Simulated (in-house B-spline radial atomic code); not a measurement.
**Sb²⁸⁺: excited configurations in jj coupling**

Aim: the energies of several excited configurations of Sb²⁸⁺ above a reference configuration, each from its own self-consistent run.

Method: Dirac-Hartree-Fock, average of configuration, Fermi nucleus, basis-set limit. Code: in-house B-spline radial atomic code version 1.

## 1. The atom as given

```
element       : antimony (Z = 51)
charge        : +28
electrons     : 23
configuration : 1s2 2s2 2p6 3s2 3p6 3d-4 3d+1
Hamiltonian   : Dirac-Coulomb
nucleus       : Fermi, rms radius 4.680 fm
```

In configurations, a minus sign after the shell means j = l − 1/2 and a plus sign j = l + 1/2; the count of electrons follows.

Settings, as recorded:

```ini
Z = 51
electrons = 23.0
configuration = 1s2 2s2 2p6 3s2 3p6 3d-4 3d+1
hamiltonian = dirac
method = hf
spin_polarised = False
nucleus = fermi
rms_radius = 4.6802
mass_number = 121
atomic_mass = 120.903811353
speed_of_light = 137.035999084
```

The reference is known from an earlier run: -5990.168988 hartree in all. Up to eight levels, counted from the top:

```
orbital  occupation  energy (eV)  <r> (bohr)
  2s1/2           2     -5923.31      0.1213
  2p1/2           2     -5617.21      0.1028
  2p3/2           4     -5351.12      0.1079
  3s1/2           2     -1989.44      0.3124
  3p1/2           2     -1872.29      0.3005
  3p3/2           4     -1801.34      0.3105
  3d3/2           4     -1618.06      0.2753
  3d5/2           1     -1602.96      0.2783
```

## 2. 1s2 2s2 2p6 3s2 3p-1 3p+4 3d-3 3d+3

Settings: those of step 1 with these lines changed.

```diff
@@ -2,3 +2,3 @@
 electrons = 23.0
-configuration = 1s2 2s2 2p6 3s2 3p6 3d-4 3d+1
+configuration = 1s2 2s2 2p6 3s2 3p-1 3p+4 3d-3 3d+3
 hamiltonian = dirac
```

From the run's result record (rounded, not every field):

```text
{
  "status": "converged",
  "iterations": 8,
  "energy [hartree]": {"total": -5979.83430111, "kinetic": 6329.99418419, "nuclear": -13480.2162557, "coulomb": 1292.60525859, "exact_exchange": -122.217488175},
  "breit [hartree]": {"gaunt": 4.969952, "retardation": -0.4954788, "frequency_dependence": -0.04765965},
  "qed [hartree]": {"self_energy": 3.576468, "uehling": -0.4735279, "wichmann_kroll": 0.01013264},
  "recoil [hartree]": 0.0192574,
  "total_with_corrections [hartree]": -5972.27515724,
  "orbitals [hartree, bohr; first row names the columns]": [
    ["name", "occ", "eps", "<r>"],
    ["1s1/2", 2.0, -1171.149, 0.02841],
    ["2s1/2", 2.0, -217.55238, 0.12131],
    ["2p1/2", 2.0, -206.0482, 0.10286],
    ["2p3/2", 4.0, -196.69397, 0.10796],
    ["3s1/2", 2.0, -72.858776, 0.31281],
    ["3p1/2", 1.0, -68.620052, 0.30083],
    ["3p3/2", 4.0, -66.2788, 0.31047],
    ["3d3/2", 3.0, -59.089209, 0.27568],
    ["3d5/2", 3.0, -58.817031, 0.27871]
  ],
  "sum_r [bohr^k]": {"-1": 264.3213, "1": 4.768487, "2": 1.429404},
  "energy_minus_base [hartree]": 10.3346872,
  "energy_minus_base_with_corrections [hartree]": 10.251832
}
```

Wall time 0.2 s (1 thread, shared host).

energy_minus_base is the energy less that of the reference run.

## 3. 1s2 2s2 2p6 3s2 3p-2 3p+3 3d+5 5f+1

Settings: those of step 2 with these lines changed.

```diff
@@ -2,3 +2,3 @@
 electrons = 23.0
-configuration = 1s2 2s2 2p6 3s2 3p-1 3p+4 3d-3 3d+3
+configuration = 1s2 2s2 2p6 3s2 3p-2 3p+3 3d+5 5f+1
 hamiltonian = dirac
```

Result record:

```text
{
  "status": "converged",
  "iterations": 8,
  "energy [hartree]": {"total": -5939.39341417, "kinetic": 6291.77333165, "nuclear": -13356.7671599, "coulomb": 1247.67574059, "exact_exchange": -122.075326508},
  "breit [hartree]": {"gaunt": 4.940087, "retardation": -0.4908986, "frequency_dependence": -0.04606683},
  "qed [hartree]": {"self_energy": 3.578437, "uehling": -0.4739646, "wichmann_kroll": 0.01014233},
  "recoil [hartree]": 0.01924577,
  "total_with_corrections [hartree]": -5931.85643181,
  "orbitals [hartree, bohr; first row names the columns]": [
    ["name", "occ", "eps", "<r>"],
    ["1s1/2", 2.0, -1173.6525, 0.028411],
    ["2s1/2", 2.0, -219.98653, 0.1212],
    ["2p1/2", 2.0, -208.33527, 0.10239],
    ["2p3/2", 4.0, -199.25951, 0.10808],
    ["3s1/2", 2.0, -74.436219, 0.31071],
    ["3p1/2", 2.0, -69.540054, 0.2995],
    ["3p3/2", 3.0, -68.143771, 0.30742],
    ["3d5/2", 5.0, -60.588079, 0.27533],
    ["5f7/2", 1.0, -17.482018, 1.0322]
  ],
  "sum_r [bohr^k]": {"-1": 261.9008, "1": 5.487785, "2": 2.528422},
  "energy_minus_base [hartree]": 50.7755742,
  "energy_minus_base_with_corrections [hartree]": 50.6705574
}
```

Wall time 0.24 s (1 thread, shared host).

## 4. 1s2 2s2 2p6 3s2 3p-1 3p+4 3d+5 6p-1

Settings: those of step 3 with these lines changed.

```diff
@@ -2,3 +2,3 @@
 electrons = 23.0
-configuration = 1s2 2s2 2p6 3s2 3p-2 3p+3 3d+5 5f+1
+configuration = 1s2 2s2 2p6 3s2 3p-1 3p+4 3d+5 6p-1
 hamiltonian = dirac
```

Result record:

```text
{
  "status": "converged",
  "iterations": 12,
  "energy [hartree]": {"total": -5934.10633394, "kinetic": 6282.63861373, "nuclear": -13332.5430562, "coulomb": 1238.22522781, "exact_exchange": -122.427119249},
  "breit [hartree]": {"gaunt": 4.92366, "retardation": -0.4918785, "frequency_dependence": -0.04827522},
  "qed [hartree]": {"self_energy": 3.582002, "uehling": -0.4738092, "wichmann_kroll": 0.01013873},
  "recoil [hartree]": 0.01925115,
  "total_with_corrections [hartree]": -5926.58524478,
  "orbitals [hartree, bohr; first row names the columns]": [
    ["name", "occ", "eps", "<r>"],
    ["1s1/2", 2.0, -1174.1055, 0.02841],
    ["2s1/2", 2.0, -220.42601, 0.12119],
    ["2p1/2", 2.0, -208.61948, 0.10255],
    ["2p3/2", 4.0, -199.77144, 0.10793],
    ["3s1/2", 2.0, -74.84172, 0.31056],
    ["3p1/2", 1.0, -69.864954, 0.30138],
    ["3p3/2", 4.0, -68.493795, 0.30737],
    ["3d5/2", 5.0, -61.106335, 0.27517],
    ["6p1/2", 1.0, -13.865225, 1.5659]
  ],
  "sum_r [bohr^k]": {"-1": 261.4258, "1": 6.029787, "2": 4.072582},
  "energy_minus_base [hartree]": 56.0626544,
  "energy_minus_base_with_corrections [hartree]": 55.9417444
}
```

Wall time 0.28 s (1 thread, shared host).

## 5. Run with 1s2 2s2 2p6 3s2 3p-2 3p+3 3d-1 3d+4 5d-1

Settings: those of step 4 with these lines changed.

```diff
@@ -2,3 +2,3 @@
 electrons = 23.0
-configuration = 1s2 2s2 2p6 3s2 3p-1 3p+4 3d+5 6p-1
+configuration = 1s2 2s2 2p6 3s2 3p-2 3p+3 3d-1 3d+4 5d-1
 hamiltonian = dirac
```

Result record:

```text
{
  "status": "converged",
  "iterations": 13,
  "energy [hartree]": {"total": -5941.08442888, "kinetic": 6294.49562509, "nuclear": -13361.6336282, "coulomb": 1245.45253642, "exact_exchange": -119.39896222},
  "breit [hartree]": {"gaunt": 4.952249, "retardation": -0.4915959, "frequency_dependence": -0.04584631},
  "qed [hartree]": {"self_energy": 3.576927, "uehling": -0.4739401, "wichmann_kroll": 0.01014181},
  "recoil [hartree]": 0.01923461,
  "total_with_corrections [hartree]": -5933.53725895,
  "orbitals [hartree, bohr; first row names the columns]": [
    ["name", "occ", "eps", "<r>"],
    ["1s1/2", 2.0, -1173.554, 0.028411],
    ["2s1/2", 2.0, -219.93349, 0.12122],
    ["2p1/2", 2.0, -208.41409, 0.10249],
    ["2p3/2", 4.0, -199.12143, 0.10806],
    ["3s1/2", 2.0, -74.460479, 0.31077],
    ["3p1/2", 2.0, -69.770682, 0.29931],
    ["3p3/2", 3.0, -68.065228, 0.30765],
    ["3d3/2", 1.0, -60.334239, 0.27621],
    ["3d5/2", 4.0, -60.566728, 0.27547],
    ["5d3/2", 1.0, -19.482895, 1.0584]
  ],
  "sum_r [bohr^k]": {"-1": 261.9962, "1": 5.516088, "2": 2.591866},
  "energy_minus_base [hartree]": 49.0845594,
  "energy_minus_base_with_corrections [hartree]": 48.9897303
}
```

Run time: 0.36 s. Hardware: 1 thread, shared host.

## 6. 1s2 2s2 2p6 3s2 3p-2 3p+3 3d-1 3d+4 4s1

Settings: those of step 5 with these lines changed.

```diff
@@ -2,3 +2,3 @@
 electrons = 23.0
-configuration = 1s2 2s2 2p6 3s2 3p-2 3p+3 3d-1 3d+4 5d-1
+configuration = 1s2 2s2 2p6 3s2 3p-2 3p+3 3d-1 3d+4 4s1
 hamiltonian = dirac
```

Result record:

```text
{
  "status": "converged",
  "iterations": 8,
  "energy [hartree]": {"total": -5957.70827961, "kinetic": 6312.98069838, "nuclear": -13410.7961668, "coulomb": 1259.90480362, "exact_exchange": -119.797614847},
  "breit [hartree]": {"gaunt": 4.964537, "retardation": -0.4927095, "frequency_dependence": -0.04573051},
  "qed [hartree]": {"self_energy": 3.590814, "uehling": -0.4756237, "wichmann_kroll": 0.01017741},
  "recoil [hartree]": 0.01932578,
  "total_with_corrections [hartree]": -5950.13748981,
  "orbitals [hartree, bohr; first row names the columns]": [
    ["name", "occ", "eps", "<r>"],
    ["1s1/2", 2.0, -1172.7663, 0.028411],
    ["2s1/2", 2.0, -219.2805, 0.12121],
    ["2p1/2", 2.0, -207.71149, 0.1025],
    ["2p3/2", 4.0, -198.43891, 0.10807],
    ["3s1/2", 2.0, -73.920662, 0.31087],
    ["3p1/2", 2.0, -69.183489, 0.29956],
    ["3p3/2", 3.0, -67.485791, 0.30796],
    ["3d3/2", 1.0, -60.442934, 0.2732],
    ["3d5/2", 4.0, -59.965449, 0.27582],
    ["4s1/2", 1.0, -35.358467, 0.62212]
  ],
  "sum_r [bohr^k]": {"-1": 262.9602, "1": 5.079891, "2": 1.750381},
  "energy_minus_base [hartree]": 32.4607087,
  "energy_minus_base_with_corrections [hartree]": 32.3894994
}
```

Wall time 0.23 s (1 thread, shared host).

## 7. Run with 1s2 2s2 2p6 3s2 3p6 3d-1 3d+4

Settings: those of step 6 with these lines changed.

```diff
@@ -2,3 +2,3 @@
 electrons = 23.0
-configuration = 1s2 2s2 2p6 3s2 3p-2 3p+3 3d-1 3d+4 4s1
+configuration = 1s2 2s2 2p6 3s2 3p6 3d-1 3d+4
 hamiltonian = dirac
```

Result record:

```text
{
  "status": "converged",
  "iterations": 8,
  "energy [hartree]": {"total": -5988.80128299, "kinetic": 6342.74324, "nuclear": -13498.4001261, "coulomb": 1291.48044286, "exact_exchange": -124.62483979},
  "breit [hartree]": {"gaunt": 5.010764, "retardation": -0.5016039, "frequency_dependence": -0.04775425},
  "qed [hartree]": {"self_energy": 3.578886, "uehling": -0.4736904, "wichmann_kroll": 0.01013683},
  "recoil [hartree]": 0.01931648,
  "total_with_corrections [hartree]": -5981.20522812,
  "orbitals [hartree, bohr; first row names the columns]": [
    ["name", "occ", "eps", "<r>"],
    ["1s1/2", 2.0, -1170.9574, 0.028414],
    ["2s1/2", 2.0, -217.78033, 0.12133],
    ["2p1/2", 2.0, -206.15021, 0.1026],
    ["2p3/2", 4.0, -196.96942, 0.10803],
    ["3s1/2", 2.0, -73.143177, 0.31233],
    ["3p1/2", 2.0, -68.23775, 0.30126],
    ["3p3/2", 4.0, -66.518034, 0.30991],
    ["3d3/2", 1.0, -59.392119, 0.27528],
    ["3d5/2", 4.0, -59.016512, 0.27803]
  ],
  "sum_r [bohr^k]": {"-1": 264.6779, "1": 4.791005, "2": 1.443306},
  "energy_minus_base [hartree]": 1.36770534,
  "energy_minus_base_with_corrections [hartree]": 1.3217611
}
```

It took 0.19 s on 1 thread, shared host.

## 8. Run with 1s2 2s2 2p6 3s2 3p6 3d+5

Settings: those of step 7 with these lines changed.

```diff
@@ -2,3 +2,3 @@
 electrons = 23.0
-configuration = 1s2 2s2 2p6 3s2 3p6 3d-1 3d+4
+configuration = 1s2 2s2 2p6 3s2 3p6 3d+5
 hamiltonian = dirac
```

Result record:

```text
{
  "status": "converged",
  "iterations": 8,
  "energy [hartree]": {"total": -5988.46405411, "kinetic": 6341.55511739, "nuclear": -13496.3129759, "coulomb": 1293.61298089, "exact_exchange": -127.319176447},
  "breit [hartree]": {"gaunt": 5.004613, "retardation": -0.5015858, "frequency_dependence": -0.04794865},
  "qed [hartree]": {"self_energy": 3.580146, "uehling": -0.4736971, "wichmann_kroll": 0.01013697},
  "recoil [hartree]": 0.01931783,
  "total_with_corrections [hartree]": -5980.87307126,
  "orbitals [hartree, bohr; first row names the columns]": [
    ["name", "occ", "eps", "<r>"],
    ["1s1/2", 2.0, -1170.9993, 0.028414],
    ["2s1/2", 2.0, -217.81147, 0.12132],
    ["2p1/2", 2.0, -206.05443, 0.10252],
    ["2p3/2", 4.0, -197.07295, 0.10807],
    ["3s1/2", 2.0, -73.152701, 0.31231],
    ["3p1/2", 2.0, -68.046836, 0.30151],
    ["3p3/2", 4.0, -66.623283, 0.30972],
    ["3d5/2", 5.0, -59.051189, 0.27794]
  ],
  "sum_r [bohr^k]": {"-1": 264.6369, "1": 4.792992, "2": 1.444427},
  "energy_minus_base [hartree]": 1.70493422,
  "energy_minus_base_with_corrections [hartree]": 1.65391795
}
```

It took 0.15 s on 1 thread, shared host.

## 9. The excitation energies

| net move | configuration | energy above the reference (eV) | with Breit, QED, recoil (eV) | largest <r> (bohr) |
| --- | --- | --- | --- | --- |
| 3×3d3/2 → 3×3d5/2 | 1s2 2s2 2p6 3s2 3p6 3d-1 3d+4 | 37.217 | 35.967 | 0.312 |
| 4×3d3/2 → 4×3d5/2 | 1s2 2s2 2p6 3s2 3p6 3d+5 | 46.394 | 45.005 | 0.312 |
| 3d3/2, 3p1/2 → 2×3d5/2 | 1s2 2s2 2p6 3s2 3p-1 3p+4 3d-3 3d+3 | 281.22 | 278.97 | 0.313 |
| 3×3d3/2, 3p3/2 → 3×3d5/2, 4s | 1s2 2s2 2p6 3s2 3p-2 3p+3 3d-1 3d+4 4s1 | 883.30 | 881.36 | 0.622 |
| 3×3d3/2, 3p3/2 → 3×3d5/2, 5d3/2 | 1s2 2s2 2p6 3s2 3p-2 3p+3 3d-1 3d+4 5d-1 | 1335.66 | 1333.08 | 1.06 |
| 4×3d3/2, 3p3/2 → 4×3d5/2, 5f7/2 | 1s2 2s2 2p6 3s2 3p-2 3p+3 3d+5 5f+1 | 1381.67 | 1378.82 | 1.03 |
| 4×3d3/2, 3p1/2 → 4×3d5/2, 6p1/2 | 1s2 2s2 2p6 3s2 3p-1 3p+4 3d+5 6p-1 | 1525.54 | 1522.25 | 1.57 |

**Reading.** The lowest of them is 3×3d3/2 → 3×3d5/2 at 37.217 eV and the highest 4×3d3/2, 3p1/2 → 4×3d5/2, 6p1/2 at 1525.54 eV. Two partly filled shells share a symmetry and can mix in the average, which may lower the energy, for: 3×3d3/2, 3p3/2 → 3×3d5/2, 5d3/2; 4×3d3/2, 3p1/2 → 4×3d5/2, 6p1/2. These are averages over configurations, without correlation, not spectroscopic levels.
